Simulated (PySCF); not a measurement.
# InSn (quartet) under other conditions, part 4 of 4

PySCF 2.14.0; each run moves one setting of the base script, with the edits that it forces. The steps go on from the part before.

## (6) Bond 2.521 Å

Variant 4 changes bond length: 3.151 Å → 2.521 Å.

Contents of input.py:

```python
from pyscf import gto, scf, mcscf

mol = gto.M(
    atom='In 0 0 0; Sn 0 0 2.521',
    basis='def2-svp',
    ecp={'In': 'def2-svp', 'Sn': 'def2-svp'},
    charge=0,
    spin=3,
    verbose=4,
)
mf = scf.ROHF(mol)
mf.kernel()
mc = mcscf.CASSCF(mf, 6, 5)
mc.kernel()
mc.analyze()
mf.dip_moment()
print('orbital energies (hartree):', mf.mo_energy[..., max(0, mol.nelec[1]-3):mol.nelec[0]+3].round(4))
```

Command:

```
OMP_NUM_THREADS=1 python input.py
```

Output:

```text
[... 11 set-up lines left out, the same as in an earlier log ...]
[INPUT]  2 Sn     0.000000000000   0.000000000000   2.521000000000 AA    0.000000000000   0.000000000000   4.763999560029 Bohr   0.0
[... 1 set-up line left out, the same as in an earlier log ...]
nuclear repulsion = 96.9773389309956
[... 22 set-up lines left out, the same as in an earlier log ...]
init E= -357.533874882559
  HOMO = -0.94217130564657  LUMO = -0.724670420797947  gap/eV = 5.91850
cycle= 1 E= -401.763357381922  delta_E= -44.2  |g|=  1.7  |ddm|= 9.53
  HOMO = 0.0450578806341911  LUMO = 0.119618400461055  gap/eV = 2.02890
cycle= 2 E= -402.20003522185  delta_E= -0.437  |g|= 0.861  |ddm|= 4.33
  HOMO = -0.121916941348553  LUMO = 0.0362607272438475  gap/eV = 4.30423
cycle= 3 E= -402.520598340919  delta_E= -0.321  |g|= 0.217  |ddm|= 2.38
  HOMO = -0.112493371989677  LUMO = 0.0368744452103607  gap/eV = 4.06451
cycle= 4 E= -402.554559414078  delta_E= -0.034  |g|= 0.0886  |ddm|= 0.703
  HOMO = -0.121622088687292  LUMO = 0.0527073124542967  gap/eV = 4.74374
cycle= 5 E= -402.561163751076  delta_E= -0.0066  |g|= 0.0135  |ddm|= 0.205
  HOMO = -0.123782277900783  LUMO = 0.052359984170051  gap/eV = 4.79308
cycle= 6 E= -402.56164910032  delta_E= -0.000485  |g|= 0.00595  |ddm|= 0.057
  HOMO = -0.122464330580822  LUMO = 0.0512017193911458  gap/eV = 4.72569
cycle= 7 E= -402.561818221556  delta_E= -0.000169  |g|= 0.00335  |ddm|= 0.0315
  HOMO = -0.122392978510383  LUMO = 0.0510102633027211  gap/eV = 4.71854
cycle= 8 E= -402.561927983248  delta_E= -0.00011  |g|= 0.00219  |ddm|= 0.031
  HOMO = -0.122151752253842  LUMO = 0.0507064021758144  gap/eV = 4.70371
cycle= 9 E= -402.56199364202  delta_E= -6.57e-05  |g|= 0.000967  |ddm|= 0.0368
  HOMO = -0.122292373065155  LUMO = 0.0506270938317435  gap/eV = 4.70538
cycle= 10 E= -402.562002411545  delta_E= -8.77e-06  |g|= 0.000272  |ddm|= 0.0167
  HOMO = -0.12229200620068  LUMO = 0.0506729002748792  gap/eV = 4.70661
cycle= 11 E= -402.562002683857  delta_E= -2.72e-07  |g|= 3.86e-05  |ddm|= 0.00304
  HOMO = -0.12228919420199  LUMO = 0.0506623928588113  gap/eV = 4.70625
cycle= 12 E= -402.562002687182  delta_E= -3.32e-09  |g|= 1.11e-05  |ddm|= 0.000261
  HOMO = -0.122291906416895  LUMO = 0.0506633578401566  gap/eV = 4.70635
cycle= 13 E= -402.56200268741  delta_E= -2.29e-10  |g|= 1.6e-06  |ddm|= 7.8e-05
  HOMO = -0.122291639832822  LUMO = 0.0506630701501642  gap/eV = 4.70634
Extra cycle  E= -402.562002687414  delta_E= -3.69e-12  |g|= 8.63e-07  |ddm|= 6.95e-06
converged SCF energy = -402.562002687414

******** <class 'pyscf.mcscf.mc1step.CASSCF'> ********
CAS (4e+1e, 6o), ncore = 19, nvir = 27
max_cycle_macro = 50
max_cycle_micro = 4
conv_tol = 1e-07
conv_tol_grad = None
orbital rotation max_stepsize = 0.02
orbital rotation threshold for CI restart = 0.01
augmented hessian ah_max_cycle = 30
augmented hessian ah_conv_tol = 1e-12
augmented hessian ah_linear dependence = 1e-14
augmented hessian ah_level shift = 1e-08
augmented hessian ah_start_tol = 2.5
augmented hessian ah_start_cycle = 3
augmented hessian ah_grad_trust_region = 3
kf_trust_region = 3
kf_interval = 4
ci_response_space = 4
ci_grad_trust_region = 3
with_dep4 0
natorb = False
canonicalization = True
sorting_mo_energy = False
ao2mo_level = 2
internal_rotation = False
******** <class 'pyscf.fci.direct_spin1.FCISolver'> ********
max. cycles = 50
conv_tol = 1e-08
davidson only = False
linear dependence = 1e-12
level shift = 0.001
max iter space = 12
nroots = 1
pspace_size = 400
spin = None
CASCI E = -402.576053836712  S^2 = 3.7500000
Set conv_tol_grad to 0.000316228
macro iter   1 ( 21 JK    4 micro), CASSCF E = -402.585365228620  dE = -9.31139191e-03  S^2 = 3.7500000
               |grad[o]|=0.021  |grad[c]|=0.0132  |ddm|=0.049  |maxRot[o]|=0.308
macro iter   2 ( 14 JK    4 micro), CASSCF E = -402.585642493838  dE = -2.77265218e-04  S^2 = 3.7500000
               |grad[o]|=0.0057  |grad[c]|=0.00147  |ddm|=0.0131  |maxRot[o]|=0.0691
macro iter   3 (  7 JK    2 micro), CASSCF E = -402.585654819053  dE = -1.23252150e-05  S^2 = 3.7500000
               |grad[o]|=0.00147  |grad[c]|=0.000282  |ddm|=0.00159  |maxRot[o]|=0.0151
macro iter   4 (  3 JK    1 micro), CASSCF E = -402.585654993359  dE = -1.74305512e-07  S^2 = 3.7500000
               |grad[o]|=0.000112  |grad[c]|=0.000127  |ddm|=0.000204  |maxRot[o]|=0.00155
macro iter   5 (  3 JK    1 micro), CASSCF E = -402.585655017953  dE = -2.45942147e-08  S^2 = 3.7500000
               |grad[o]|=5.39e-05  |grad[c]|=6.06e-05  |ddm|=9.93e-05  |maxRot[o]|=0.000468
1-step CASSCF converged in   5 macro ( 48 JK  12 micro) steps
CASSCF canonicalization
Density matrix diagonal elements [1.92369874 1.01124152 0.98979072 0.98979072 0.04273914 0.04273914]
CASSCF energy = -402.585655017953
CASCI E = -402.585655017953  E(CI) = -3.78025985460170  S^2 = 3.7500000
Natural occ [1.92373049 1.01120978 0.99075363 0.99075363 0.04177624 0.04177624]
Natural orbital (expansion on meta-Lowdin AOs) in CAS space
               #1        #2        #3        #4        #5
0 In 4s          0.02095   0.00271  -0.00000  -0.00000  -0.00000
0 In 5s         -0.91006  -0.17057   0.00000  -0.00000  -0.00000
0 In 6s         -0.08123  -0.05820  -0.00000  -0.00000  -0.00000
0 In 7s         -0.01995   0.05218   0.00000   0.00000   0.00000
0 In 4px         0.02091  -0.03603  -0.00000   0.00000  -0.00000
0 In 4py         0.00000   0.00000   0.03440   0.02730   0.08851
0 In 4pz        -0.00000  -0.00000  -0.02730   0.03440   0.02869
0 In 5px         0.00283   0.19399  -0.00000   0.00000  -0.00000
0 In 5py        -0.00000   0.00000  -0.01305  -0.01036  -0.03439
0 In 5pz         0.00000   0.00000   0.01036  -0.01305  -0.01115
0 In 6px        -0.00621   0.18572  -0.00000   0.00000  -0.00000
0 In 6py         0.00000   0.00000   0.39311   0.31205   0.76255
0 In 6pz        -0.00000  -0.00000  -0.31205   0.39311   0.24720
0 In 7px        -0.00033   0.57291  -0.00000  -0.00000  -0.00000
0 In 7py         0.00000   0.00000   0.05497   0.04363  -0.25191
0 In 7pz        -0.00000  -0.00000  -0.04363   0.05497  -0.08166
0 In 4dxy        0.00000  -0.00000  -0.06958   0.08765  -0.03750
0 In 4dyz       -0.01505   0.05636   0.00000  -0.00000   0.00000
0 In 4dz^2      -0.00000   0.00000   0.08765   0.06958  -0.11567
0 In 4dxz       -0.00000   0.00000  -0.00000   0.00000   0.00000
0 In 4dx2-y2    -0.00000  -0.00000   0.00000   0.00000  -0.00000
0 In 5dxy        0.00000  -0.00000  -0.05644   0.07111  -0.06788
0 In 5dyz        0.01808  -0.04857  -0.00000  -0.00000  -0.00000
0 In 5dz^2      -0.00000  -0.00000  -0.07111  -0.05644   0.20941
0 In 5dxz       -0.00000  -0.00000  -0.00000  -0.00000   0.00000
0 In 5dx2-y2    -0.00000  -0.00000   0.00000   0.00000   0.00000
1 Sn 4s         -0.00720   0.00573   0.00000   0.00000   0.00000
1 Sn 5s          0.35214  -0.10428   0.00000   0.00000   0.00000
1 Sn 6s          0.04720  -0.05537   0.00000   0.00000  -0.00000
1 Sn 7s         -0.06451   0.04730   0.00000  -0.00000  -0.00000
1 Sn 4px         0.03752   0.01887  -0.00000  -0.00000  -0.00000
1 Sn 4py        -0.00000  -0.00000  -0.07104  -0.05639   0.03910
1 Sn 4pz        -0.00000  -0.00000  -0.05639   0.07104  -0.01268
1 Sn 5px         0.07296  -0.20721   0.00000   0.00000  -0.00000
1 Sn 5py         0.00000   0.00000   0.02844   0.02258  -0.01295
1 Sn 5pz         0.00000   0.00000   0.02258  -0.02844   0.00420
1 Sn 6px         0.06319  -0.18533  -0.00000   0.00000   0.00000
1 Sn 6py        -0.00000  -0.00000  -0.65689  -0.52144   0.40822
1 Sn 6pz        -0.00000  -0.00000  -0.52144   0.65689  -0.13233
1 Sn 7px        -0.12624   0.68046  -0.00000   0.00000   0.00000
1 Sn 7py        -0.00000   0.00000  -0.01231  -0.00977  -0.13745
1 Sn 7pz        -0.00000   0.00000  -0.00977   0.01231   0.04456
1 Sn 4dxy        0.00000   0.00000   0.03557  -0.04481  -0.02012
1 Sn 4dyz       -0.07655   0.02062  -0.00000   0.00000  -0.00000
1 Sn 4dz^2       0.00000   0.00000   0.04481   0.03557   0.06207
1 Sn 4dxz       -0.00000   0.00000  -0.00000   0.00000   0.00000
1 Sn 4dx2-y2     0.00000   0.00000   0.00000   0.00000  -0.00000
1 Sn 5dxy       -0.00000   0.00000  -0.03796   0.04782   0.01661
1 Sn 5dyz       -0.01900  -0.01738   0.00000   0.00000   0.00000
1 Sn 5dz^2      -0.00000  -0.00000  -0.04782  -0.03796  -0.05123
1 Sn 5dxz       -0.00000   0.00000  -0.00000  -0.00000  -0.00000
1 Sn 5dx2-y2     0.00000   0.00000   0.00000  -0.00000   0.00000
               #6
0 In 4s         -0.00000
0 In 5s          0.00000
0 In 6s         -0.00000
0 In 7s         -0.00000
0 In 4px         0.00000
0 In 4py        -0.02869
0 In 4pz         0.08851
0 In 5px         0.00000
0 In 5py         0.01115
0 In 5pz        -0.03439
0 In 6px        -0.00000
0 In 6py        -0.24720
0 In 6pz         0.76255
0 In 7px         0.00000
0 In 7py         0.08166
0 In 7pz        -0.25191
0 In 4dxy       -0.11567
0 In 4dyz       -0.00000
0 In 4dz^2       0.03750
0 In 4dxz        0.00000
0 In 4dx2-y2     0.00000
0 In 5dxy       -0.20941
0 In 5dyz        0.00000
0 In 5dz^2      -0.06788
0 In 5dxz        0.00000
0 In 5dx2-y2     0.00000
1 Sn 4s         -0.00000
1 Sn 5s          0.00000
1 Sn 6s         -0.00000
1 Sn 7s         -0.00000
1 Sn 4px         0.00000
1 Sn 4py        -0.01268
1 Sn 4pz        -0.03910
1 Sn 5px         0.00000
1 Sn 5py         0.00420
1 Sn 5pz         0.01295
1 Sn 6px         0.00000
1 Sn 6py        -0.13233
1 Sn 6pz        -0.40822
1 Sn 7px        -0.00000
1 Sn 7py         0.04456
1 Sn 7pz         0.13745
1 Sn 4dxy       -0.06207
1 Sn 4dyz        0.00000
1 Sn 4dz^2      -0.02012
1 Sn 4dxz        0.00000
1 Sn 4dx2-y2     0.00000
1 Sn 5dxy        0.05123
1 Sn 5dyz       -0.00000
1 Sn 5dz^2       0.01661
1 Sn 5dxz       -0.00000
1 Sn 5dx2-y2     0.00000
<mo_coeff-mcscf|mo_coeff-hf>  1      1        0.99999958
<mo_coeff-mcscf|mo_coeff-hf>  2      2        0.99999983
<mo_coeff-mcscf|mo_coeff-hf>  3      3        0.99999863
<mo_coeff-mcscf|mo_coeff-hf>  4      4        0.99174588
<mo_coeff-mcscf|mo_coeff-hf>  5      5        0.99174588
<mo_coeff-mcscf|mo_coeff-hf>  6      8        0.99999912
<mo_coeff-mcscf|mo_coeff-hf>  7      6        0.99611914
<mo_coeff-mcscf|mo_coeff-hf>  8      7        0.99611914
<mo_coeff-mcscf|mo_coeff-hf>  9      9        0.99999735
<mo_coeff-mcscf|mo_coeff-hf>  10     11       0.96738785
<mo_coeff-mcscf|mo_coeff-hf>  11     10       0.96738785
<mo_coeff-mcscf|mo_coeff-hf>  12     12       0.86725011
<mo_coeff-mcscf|mo_coeff-hf>  12     13      -0.49787270
<mo_coeff-mcscf|mo_coeff-hf>  13     12       0.49787270
<mo_coeff-mcscf|mo_coeff-hf>  13     13       0.86725011
<mo_coeff-mcscf|mo_coeff-hf>  14     14       0.99944164
<mo_coeff-mcscf|mo_coeff-hf>  15     16       0.94493252
<mo_coeff-mcscf|mo_coeff-hf>  16     15       0.94493252
<mo_coeff-mcscf|mo_coeff-hf>  17     17       0.95724421
<mo_coeff-mcscf|mo_coeff-hf>  18     18       0.95724421
<mo_coeff-mcscf|mo_coeff-hf>  19     19       0.97153898
<mo_coeff-mcscf|mo_coeff-hf>  20     20       0.97155422
<mo_coeff-mcscf|mo_coeff-hf>  21     21       0.99886423
<mo_coeff-mcscf|mo_coeff-hf>  22     22       0.99991168
<mo_coeff-mcscf|mo_coeff-hf>  23     23       0.99991168
<mo_coeff-mcscf|mo_coeff-hf>  24     24       0.89133209
<mo_coeff-mcscf|mo_coeff-hf>  25     25       0.89133209
<mo_coeff-mcscf|mo_coeff-hf>  26     26       0.99960917
<mo_coeff-mcscf|mo_coeff-hf>  27     27       0.99980230
<mo_coeff-mcscf|mo_coeff-hf>  28     29       0.81646293
<mo_coeff-mcscf|mo_coeff-hf>  29     28       0.81646293
<mo_coeff-mcscf|mo_coeff-hf>  30     30       0.99953745
<mo_coeff-mcscf|mo_coeff-hf>  31     32       0.70815336
<mo_coeff-mcscf|mo_coeff-hf>  31     33      -0.60413445
<mo_coeff-mcscf|mo_coeff-hf>  32     32       0.60413445
<mo_coeff-mcscf|mo_coeff-hf>  32     33       0.70815336
<mo_coeff-mcscf|mo_coeff-hf>  33     31       0.99952347
<mo_coeff-mcscf|mo_coeff-hf>  34     34       0.99983841
<mo_coeff-mcscf|mo_coeff-hf>  35     35       0.99722291
<mo_coeff-mcscf|mo_coeff-hf>  36     36       0.99722291
<mo_coeff-mcscf|mo_coeff-hf>  37     37       0.82855338
<mo_coeff-mcscf|mo_coeff-hf>  37     38      -0.52728120
<mo_coeff-mcscf|mo_coeff-hf>  38     37       0.52728120
<mo_coeff-mcscf|mo_coeff-hf>  38     38       0.82855338
<mo_coeff-mcscf|mo_coeff-hf>  39     40       0.98824667
<mo_coeff-mcscf|mo_coeff-hf>  40     39       0.98824667
<mo_coeff-mcscf|mo_coeff-hf>  41     41       0.99992567
<mo_coeff-mcscf|mo_coeff-hf>  42     42       0.99779062
<mo_coeff-mcscf|mo_coeff-hf>  43     43       0.99779062
<mo_coeff-mcscf|mo_coeff-hf>  44     44       0.99995988
<mo_coeff-mcscf|mo_coeff-hf>  45     45       0.89436077
<mo_coeff-mcscf|mo_coeff-hf>  45     46      -0.44734624
<mo_coeff-mcscf|mo_coeff-hf>  46     45       0.44734624
<mo_coeff-mcscf|mo_coeff-hf>  46     46       0.89436077
<mo_coeff-mcscf|mo_coeff-hf>  47     47       0.99999964
<mo_coeff-mcscf|mo_coeff-hf>  48     48       0.99614972
<mo_coeff-mcscf|mo_coeff-hf>  49     49       0.99614972
<mo_coeff-mcscf|mo_coeff-hf>  50     50       0.99999964
<mo_coeff-mcscf|mo_coeff-hf>  51     51       1.00000000
<mo_coeff-mcscf|mo_coeff-hf>  52     52       1.00000000
** Largest CI components **
  [alpha occ-orbitals] [beta occ-orbitals]            CI coefficient
  [0 1 2 3]            [0]                            -0.970036570619
 ** Mulliken pop on meta-lowdin orthogonal AOs  **
 ** Mulliken pop  **
pop of  0 In 4s           1.81761
pop of  0 In 5s           1.86606
pop of  0 In 6s           0.09931
pop of  0 In 7s           0.11692
pop of  0 In 4px          0.02125
pop of  0 In 4py          0.35294
pop of  0 In 4pz          0.35294
pop of  0 In 5px          1.86468
pop of  0 In 5py          1.64951
pop of  0 In 5pz          1.64951
pop of  0 In 6px          0.14852
pop of  0 In 6py          0.28635
pop of  0 In 6pz          0.28635
pop of  0 In 7px          0.42584
pop of  0 In 7py          0.00848
pop of  0 In 7pz          0.00848
pop of  0 In 4dxy         1.74553
pop of  0 In 4dyz         1.75261
pop of  0 In 4dz^2        1.74553
pop of  0 In 4dxz         1.73895
pop of  0 In 4dx2-y2      1.99933
pop of  0 In 5dxy         0.26052
pop of  0 In 5dyz         0.21448
pop of  0 In 5dz^2        0.26052
pop of  0 In 5dxz         0.26096
pop of  0 In 5dx2-y2      0.00067
pop of  1 Sn 4s           1.79132
pop of  1 Sn 5s           1.94528
pop of  1 Sn 6s           0.08799
pop of  1 Sn 7s           0.15539
pop of  1 Sn 4px          0.03032
pop of  1 Sn 4py          0.40052
pop of  1 Sn 4pz          0.40052
pop of  1 Sn 5px          1.82365
pop of  1 Sn 5py          1.60867
pop of  1 Sn 5pz          1.60867
pop of  1 Sn 6px          0.19220
pop of  1 Sn 6py          0.72011
pop of  1 Sn 6pz          0.72011
pop of  1 Sn 7px          0.60600
pop of  1 Sn 7py          0.00150
pop of  1 Sn 7pz          0.00150
pop of  1 Sn 4dxy         1.76032
pop of  1 Sn 4dyz         1.76872
pop of  1 Sn 4dz^2        1.76032
pop of  1 Sn 4dxz         1.75969
pop of  1 Sn 4dx2-y2      1.99892
pop of  1 Sn 5dxy         0.23809
pop of  1 Sn 5dyz         0.20680
pop of  1 Sn 5dz^2        0.23809
pop of  1 Sn 5dxz         0.24040
pop of  1 Sn 5dx2-y2      0.00107
 ** Mulliken atomic charges  **
charge of    0In =      0.06615
charge of    1Sn =     -0.06615
Mulliken spin population analysis on meta-Lowdin AOs:
 ** Mulliken pop on meta-lowdin orthogonal AOs  **
 ** Mulliken pop  **
pop of  0 In 4s           0.00002
pop of  0 In 5s           0.04733
pop of  0 In 6s           0.00322
pop of  0 In 7s           0.00270
pop of  0 In 4px          0.00131
pop of  0 In 4py          0.00194
pop of  0 In 4pz          0.00194
pop of  0 In 5px          0.03632
pop of  0 In 5py          0.00028
pop of  0 In 5pz          0.00028
pop of  0 In 6px          0.03339
pop of  0 In 6py          0.24821
pop of  0 In 6pz          0.24821
pop of  0 In 7px          0.31704
pop of  0 In 7py          0.00663
pop of  0 In 7pz          0.00663
pop of  0 In 4dxy         0.01293
pop of  0 In 4dyz         0.00312
pop of  0 In 4dz^2        0.01293
pop of  0 In 4dxz        -0.00000
pop of  0 In 4dx2-y2      0.00000
pop of  0 In 5dxy         0.00952
pop of  0 In 5dyz         0.00234
pop of  0 In 5dz^2        0.00952
pop of  0 In 5dxz        -0.00000
pop of  0 In 5dx2-y2      0.00000
pop of  1 Sn 4s           0.00004
pop of  1 Sn 5s           0.01686
pop of  1 Sn 6s           0.00319
pop of  1 Sn 7s           0.00248
pop of  1 Sn 4px          0.00035
pop of  1 Sn 4py          0.00821
pop of  1 Sn 4pz          0.00821
pop of  1 Sn 5px          0.04253
pop of  1 Sn 5py          0.00131
pop of  1 Sn 5pz          0.00131
pop of  1 Sn 6px          0.03399
pop of  1 Sn 6py          0.70359
pop of  1 Sn 6pz          0.70359
pop of  1 Sn 7px          0.45278
pop of  1 Sn 7py          0.00056
pop of  1 Sn 7pz          0.00056
pop of  1 Sn 4dxy         0.00319
pop of  1 Sn 4dyz         0.00070
pop of  1 Sn 4dz^2        0.00319
pop of  1 Sn 4dxz        -0.00000
pop of  1 Sn 4dx2-y2      0.00000
pop of  1 Sn 5dxy         0.00362
pop of  1 Sn 5dyz         0.00028
pop of  1 Sn 5dz^2        0.00362
pop of  1 Sn 5dxz         0.00000
pop of  1 Sn 5dx2-y2      0.00000
 ** Mulliken atomic charges  **
charge of    0In =     19.99418
charge of    1Sn =     20.00582
spop of 0 In 4s         0.00002
spop of 0 In 5s         0.04733
spop of 0 In 6s         0.00322
spop of 0 In 7s         0.00270
spop of 0 In 4px        0.00131
spop of 0 In 4py        0.00194
spop of 0 In 4pz        0.00194
spop of 0 In 5px        0.03632
spop of 0 In 5py        0.00028
spop of 0 In 5pz        0.00028
spop of 0 In 6px        0.03339
spop of 0 In 6py        0.24821
spop of 0 In 6pz        0.24821
spop of 0 In 7px        0.31704
spop of 0 In 7py        0.00663
spop of 0 In 7pz        0.00663
spop of 0 In 4dxy       0.01293
spop of 0 In 4dyz       0.00312
spop of 0 In 4dz^2      0.01293
spop of 0 In 4dxz      -0.00000
spop of 0 In 4dx2-y2    0.00000
spop of 0 In 5dxy       0.00952
spop of 0 In 5dyz       0.00234
spop of 0 In 5dz^2      0.00952
spop of 0 In 5dxz      -0.00000
spop of 0 In 5dx2-y2    0.00000
spop of 1 Sn 4s         0.00004
spop of 1 Sn 5s         0.01686
spop of 1 Sn 6s         0.00319
spop of 1 Sn 7s         0.00248
spop of 1 Sn 4px        0.00035
spop of 1 Sn 4py        0.00821
spop of 1 Sn 4pz        0.00821
spop of 1 Sn 5px        0.04253
spop of 1 Sn 5py        0.00131
spop of 1 Sn 5pz        0.00131
spop of 1 Sn 6px        0.03399
spop of 1 Sn 6py        0.70359
spop of 1 Sn 6pz        0.70359
spop of 1 Sn 7px        0.45278
spop of 1 Sn 7py        0.00056
spop of 1 Sn 7pz        0.00056
spop of 1 Sn 4dxy       0.00319
spop of 1 Sn 4dyz       0.00070
spop of 1 Sn 4dz^2      0.00319
spop of 1 Sn 4dxz      -0.00000
spop of 1 Sn 4dx2-y2    0.00000
spop of 1 Sn 5dxy       0.00362
spop of 1 Sn 5dyz       0.00028
spop of 1 Sn 5dz^2      0.00362
spop of 1 Sn 5dxz       0.00000
spop of 1 Sn 5dx2-y2    0.00000
Mulliken atomic spins:
spin of  0In =      1.00582
spin of  1Sn =      1.99418
Dipole moment(X, Y, Z, Debye): -0.00000, -0.00000, -1.32217
orbital energies (hartree): [-1.0275 -0.5732 -0.37   -0.124  -0.1223 -0.1223  0.0507  0.0507  0.1243]
```

It took 3.2 s on 1 thread of Arm Neoverse V2, shared host.

This run: E(SCF) = -402.562003 Eh (+0.5063 eV from the base), 13 cycles, E(CAS) − E(SCF) = -0.02365 Eh, μ = 1.32 D (of the SCF density).

Natural occupations of the active orbitals: 1.92, 1.01, 0.99, 0.99, 0.04, 0.04. All lie within 0.1 of a whole number.

## (7) Comparison

What follows sums up all 4 parts.

| run | E(SCF) (hartree) | from base (eV) | cycles | SCF dipole (D) | after the SCF |
| --- | --- | --- | --- | --- | --- |
| base | -402.580608 | 0 | 14 | 3.82 | CASSCF correlation -0.594 eV |
| bond 3.246 Å | -402.578353 | +0.0614 | 14 | 4.22 | CASSCF correlation -0.589 eV |
| bond 4.726 Å | -402.544164 | +0.9917 | 17 | 2.61 | CASSCF correlation -0.563 eV |
| lengths in bohr (poor choice) | -401.773423 | not comparable | 11 | 0.56 | CASSCF correlation -0.568 eV |
| bond 2.521 Å | -402.562003 | +0.5063 | 13 | 1.32 | CASSCF correlation -0.644 eV |

**Reading.** The largest comparable shift of the SCF energy, +0.992 eV, comes with the run “bond 4.726 Å”. Rows marked «poor choice» come from settings spoiled on purpose.
